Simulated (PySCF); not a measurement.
# C3H4F2Si: core binding energies at several levels of theory, part 4 of 4

PySCF 2.14.0. Atoms count from 0.

### Step 9. Core holes by ΔSCF: SCAN, non-relativistic

Job settings and geometry (Å):

```
{"job": {"kind": "xps", "x2c": false}, "charge": 0, "multiplicity": 1}
F      2.904201     0.738212     0.045264
C      2.198094    -0.408347     0.116848
F      2.615333    -1.092186     1.202010
C      0.761807    -0.123751     0.212261
C     -0.436848     0.076970     0.258161
Si    -2.245640     0.388932     0.366706
H      2.424346    -1.011208    -0.780980
H     -2.914925    -0.204391    -0.825616
H     -2.483290     1.859481     0.403581
H     -2.771470    -0.244034     1.609235
```

Method: delta-SCF UKS SCAN, pcX-2 on the ionised atom, pcseg-1 elsewhere, non-relativistic.

What it wrote:

```text
ground state, core basis on atom 0 (F), 139 functions
  cycle   1  E = -605.61246545  |g| = 7.46e-01
  cycle   2  E = -605.41584668  |g| = 1.30e+00
  cycle   3  E = -605.68842515  |g| = 2.70e-01
  cycle   4  E = -605.70571962  |g| = 1.14e-01
  cycle   5  E = -605.70887024  |g| = 3.15e-02
  cycle   6  E = -605.70910111  |g| = 6.42e-03
  cycle   7  E = -605.70911256  |g| = 2.79e-03
  cycle   8  E = -605.70911074  |g| = 1.26e-03
  cycle   9  E = -605.70911229  |g| = 2.69e-04
  E(ground) = -605.74061022 Eh
hole in F 1s of atom 0
  cycle   1  E = -579.35535307  |g| = 2.57e+00
  cycle   2  E = -578.45180595  |g| = 2.45e+00
  cycle   3  E = -579.73144570  |g| = 9.59e-01
  cycle   4  E = -579.90907156  |g| = 7.76e-01
  cycle   5  E = -580.22148210  |g| = 2.07e-01
  cycle   6  E = -580.24123695  |g| = 8.45e-02
  cycle   7  E = -580.24378509  |g| = 3.09e-02
  cycle   8  E = -580.24411571  |g| = 6.12e-03
  cycle   9  E = -580.24412981  |g| = 2.62e-03
  cycle  10  E = -580.24413600  |g| = 8.18e-04
  cycle  11  E = -580.24413636  |g| = 4.29e-04
  E(ion) = -580.28217642 Eh   <S^2> = 0.7578   hole on atom = 1.000   binding energy = 692.759 eV
ground state, core basis on atom 1 (C), 139 functions
  cycle   1  E = -605.67644916  |g| = 9.64e-02
  cycle   2  E = -605.67352894  |g| = 1.58e-01
  cycle   3  E = -605.67745270  |g| = 2.78e-02
  cycle   4  E = -605.67746461  |g| = 2.66e-02
  cycle   5  E = -605.67765366  |g| = 3.01e-03
  cycle   6  E = -605.67765504  |g| = 8.10e-04
  cycle   7  E = -605.67765461  |g| = 1.77e-04
  E(ground) = -605.70617950 Eh
hole in C 1s of atom 1
  cycle   1  E = -594.23877176  |g| = 1.50e+00
  cycle   2  E = -586.17500968  |g| = 3.55e+00
  cycle   3  E = -594.08576793  |g| = 1.08e+00
  cycle   4  E = -594.52793385  |g| = 7.38e-01
  cycle   5  E = -594.75359850  |g| = 2.39e-01
  cycle   6  E = -594.76109061  |g| = 2.00e-01
  cycle   7  E = -594.77984621  |g| = 1.09e-02
  cycle   8  E = -594.77991391  |g| = 6.48e-03
  cycle   9  E = -594.77994300  |g| = 3.48e-03
  cycle  10  E = -594.77995773  |g| = 2.02e-03
  cycle  11  E = -594.77996591  |g| = 1.49e-03
  cycle  12  E = -594.77996989  |g| = 1.28e-03
  cycle  13  E = -594.77997535  |g| = 6.30e-04
  cycle  14  E = -594.77997719  |g| = 3.01e-04
  E(ion) = -594.81058766 Eh   <S^2> = 0.7743   hole on atom = 1.000   binding energy = 296.484 eV
ground state, core basis on atom 3 (C), 139 functions
  cycle   1  E = -605.67327845  |g| = 4.42e-02
  cycle   2  E = -605.67269669  |g| = 5.25e-02
  cycle   3  E = -605.67294493  |g| = 4.18e-02
  cycle   4  E = -605.67340200  |g| = 6.20e-03
  cycle   5  E = -605.67341052  |g| = 1.30e-03
  cycle   6  E = -605.67341279  |g| = 4.30e-04
  E(ground) = -605.70460110 Eh
hole in C 1s of atom 3
  cycle   1  E = -594.40242316  |g| = 1.51e+00
  cycle   2  E = -592.07558232  |g| = 2.46e+00
  cycle   3  E = -594.84887303  |g| = 4.46e-01
  cycle   4  E = -594.90859438  |g| = 3.90e-01
  cycle   5  E = -594.95924865  |g| = 2.16e-01
  cycle   6  E = -594.98049555  |g| = 4.76e-02
  cycle   7  E = -594.98153992  |g| = 2.12e-02
  cycle   8  E = -594.98202218  |g| = 8.91e-03
  cycle   9  E = -594.98226374  |g| = 5.96e-03
  cycle  10  E = -594.98234798  |g| = 2.43e-03
  cycle  11  E = -594.98235493  |g| = 7.63e-04
  cycle  12  E = -594.98235719  |g| = 2.48e-04
  E(ion) = -595.01279619 Eh   <S^2> = 0.8533   hole on atom = 1.000   binding energy = 290.939 eV
ground state, core basis on atom 4 (C), 139 functions
  cycle   1  E = -605.67217785  |g| = 4.58e-02
  cycle   2  E = -605.67115458  |g| = 6.81e-02
  cycle   3  E = -605.67199714  |g| = 3.58e-02
  cycle   4  E = -605.67233041  |g| = 8.35e-03
  cycle   5  E = -605.67234387  |g| = 1.51e-03
  cycle   6  E = -605.67234316  |g| = 2.16e-04
  E(ground) = -605.70297206 Eh
hole in C 1s of atom 4
  cycle   1  E = -594.41060915  |g| = 1.51e+00
  cycle   2  E = -593.09187602  |g| = 2.10e+00
  cycle   3  E = -594.74065768  |g| = 7.30e-01
  cycle   4  E = -594.90228740  |g| = 4.09e-01
  cycle   5  E = -594.97465264  |g| = 1.71e-01
  cycle   6  E = -594.98875833  |g| = 5.86e-02
  cycle   7  E = -594.99018357  |g| = 1.71e-02
  cycle   8  E = -594.99060163  |g| = 1.00e-02
  cycle   9  E = -594.99086904  |g| = 6.82e-03
  cycle  10  E = -594.99103459  |g| = 3.39e-03
  cycle  11  E = -594.99105944  |g| = 1.94e-03
  cycle  12  E = -594.99106292  |g| = 1.64e-03
  cycle  13  E = -594.99106332  |g| = 3.89e-04
  E(ion) = -595.02091577 Eh   <S^2> = 0.8596   hole on atom = 1.000   binding energy = 290.674 eV
ground state, core basis on atom 5 (Si), 150 functions
  cycle   1  E = -605.70381389  |g| = 3.40e-02
  cycle   2  E = -605.70238299  |g| = 7.75e-02
  cycle   3  E = -605.70396282  |g| = 1.43e-02
  cycle   4  E = -605.70401119  |g| = 3.76e-03
  cycle   5  E = -605.70401423  |g| = 9.25e-04
  cycle   6  E = -605.70401356  |g| = 1.36e-04
  E(ground) = -605.69325984 Eh
hole in Si 1s of atom 5
  cycle   1  E = -536.91947523  |g| = 4.32e+00
  cycle   2  E = -536.30703666  |g| = 2.39e+00
  cycle   3  E = -536.54853165  |g| = 1.47e+00
  cycle   4  E = -537.62902220  |g| = 7.93e-01
  cycle   5  E = -537.92799683  |g| = 2.75e-01
  cycle   6  E = -537.96180705  |g| = 8.51e-02
  cycle   7  E = -537.96437928  |g| = 3.20e-02
  cycle   8  E = -537.96473630  |g| = 1.01e-02
  cycle   9  E = -537.96478477  |g| = 2.89e-03
  cycle  10  E = -537.96478951  |g| = 9.74e-04
  cycle  11  E = -537.96478989  |g| = 3.76e-04
  E(ion) = -537.96185530 Eh   <S^2> = 0.7524   hole on atom = 1.000   binding energy = 1843.065 eV
hole in Si 2p of atom 5
  cycle   1  E = -601.40975297  |g| = 1.22e+00
  cycle   2  E = -601.08364666  |g| = 1.20e+00
  cycle   3  E = -601.39022598  |g| = 7.68e-01
  cycle   4  E = -601.70442380  |g| = 2.20e-01
  cycle   5  E = -601.72438003  |g| = 8.10e-02
  cycle   6  E = -601.72767406  |g| = 2.40e-02
  cycle   7  E = -601.72799853  |g| = 5.68e-03
  cycle   8  E = -601.72801621  |g| = 1.97e-03
  cycle   9  E = -601.72801757  |g| = 9.09e-04
  cycle  10  E = -601.72801778  |g| = 4.26e-04
  E(ion) = -601.72922893 Eh   <S^2> = 0.7518   hole on atom = 1.002   binding energy = 107.867 eV
  2p3/2 = 107.639 eV   2p1/2 = 108.256 eV
```

Wall time 29 s (1 thread of Arm Neoverse V1, shared host); peak memory 0.53 GiB.

Binding energies by hole, beside the orbital energy of the ground state; the difference holds orbital relaxation and, for a density functional, its self-interaction error:

```
       hole  stands for                       environment  ΔSCF (eV; 2p as the shell's mean)  −ε (eV)   ⟨S²⟩
  F1s on F0      F0, F2           fluorine of a CF2 group                             692.76    666.8  0.758
  C1s on C1          C1  propargylic sp3 CH bonded to 2 F                             296.48    278.9  0.774
  C1s on C3          C3                     alkyne carbon                  290.94 (doubtful)    274.4  0.853
  C1s on C4          C4                     alkyne carbon                  290.67 (doubtful)    274.1  0.860
Si1s on Si5         Si5          silicon bonded to C, 3 H                            1843.07   1789.9  0.752
Si2p on Si5         Si5          silicon bonded to C, 3 H                             107.84     96.9  0.752
```

Each hole run stands for the others of its class of like atoms.

Doubtful: the ion did not converge, its hole moved, or its ⟨S²⟩ is well above 0.75.

With the spin-orbit splitting: Si5 2p3/2 107.64, 2p1/2 108.26 eV. The table gives each 2p level as the mean over the whole 2p shell (two parts 2p3/2, one part 2p1/2), which differs a little from the single hole in the log.

### Step 10. Outcome

What follows sums up all 4 parts.

| quantity | value |
| --- | --- |
| F1s binding energies, SCAN/pcX-2 | F0 693.40 eV |
| C1s binding energies, SCAN/pcX-2 (standing for 1 of 3 atoms) | C1 296.58 eV |
| Si1s binding energies, SCAN/pcX-2 | Si5 1847.42 eV |
| Si2p binding energies, SCAN/pcX-2 | Si5 107.80 eV |
| C1s binding energies, B3LYP/pcX-2 | C1 296.65, C3 291.19, C4 290.90 eV |
| F1s binding energies, B3LYP/pcX-2 | F0 693.08 eV |
| Si1s binding energies, B3LYP/pcX-2 | Si5 1846.08 eV |
| Si2p binding energies, B3LYP/pcX-2 | Si5 107.78 eV |
| C1s binding energies, PBE0/pcX-2 | C1 296.10, C3 290.67, C4 290.40 eV |
| F1s binding energies, PBE0/pcX-2 | F0 692.52 eV |
| Si1s binding energies, PBE0/pcX-2 | Si5 1845.22 eV |
| Si2p binding energies, PBE0/pcX-2 | Si5 107.44 eV |
| C1s binding energies, PBE/pcX-2 | C1 295.36, C3 290.17, C4 289.92 eV |
| F1s binding energies, PBE/pcX-2 | F0 692.15 eV |
| Si1s binding energies, PBE/pcX-2 | Si5 1844.02 eV |
| Si2p binding energies, PBE/pcX-2 | Si5 107.07 eV |
| F1s binding energies, HF/pcX-2 | F0 692.76 eV |
| Si1s binding energies, HF/pcX-2 | Si5 1848.42 eV |
| Si2p binding energies, HF/pcX-2 | Si5 107.34 eV |
| C1s binding energies, SCAN/pcX-1 (standing for 2 of 3 atoms) | C1 296.60, C3 291.09 eV |
| F1s binding energies, SCAN/pcX-1 | F0 693.54 eV |
| Si1s binding energies, SCAN/pcX-1 | Si5 1847.49 eV |
| Si2p binding energies, SCAN/pcX-1 | Si5 107.97 eV |
| C1s binding energies, SCAN/def2-TZVP | C1 296.89, C3 291.48, C4 291.23 eV |
| F1s binding energies, SCAN/def2-TZVP | F0 694.11 eV |
| Si1s binding energies, SCAN/def2-TZVP | Si5 1851.28 eV |
| Si2p binding energies, SCAN/def2-TZVP | Si5 108.08 eV |
| F1s binding energies, SCAN/pcX-2, non-relativistic | F0 692.76 eV |
| C1s binding energies, SCAN/pcX-2, non-relativistic (standing for 1 of 3 atoms) | C1 296.48 eV |
| Si1s binding energies, SCAN/pcX-2, non-relativistic | Si5 1843.07 eV |
| Si2p binding energies, SCAN/pcX-2, non-relativistic | Si5 107.84 eV |

Single values in the summary come from the first sound run of each kind (SCAN/pcX-2), which need not be the best level. At B3LYP/pcX-2: The C1s levels kept as sound span 5.75 eV, from C4 (alkyne carbon) up to C1 (propargylic sp3 CH bonded to 2 F). At PBE0/pcX-2: C1 (propargylic sp3 CH bonded to 2 F) binds its C1s electron 5.70 eV more tightly than C4 (alkyne carbon). At PBE/pcX-2: The C1s levels kept as sound span 5.45 eV, from C4 (alkyne carbon) up to C1 (propargylic sp3 CH bonded to 2 F). At SCAN/pcX-1: C1 (propargylic sp3 CH bonded to 2 F) binds its C1s electron 5.51 eV more tightly than C3 (alkyne carbon). Only 2 of the 3 C atoms are covered by sound results. At SCAN/def2-TZVP: C1 (propargylic sp3 CH bonded to 2 F) binds its C1s electron 5.65 eV more tightly than C4 (alkyne carbon).
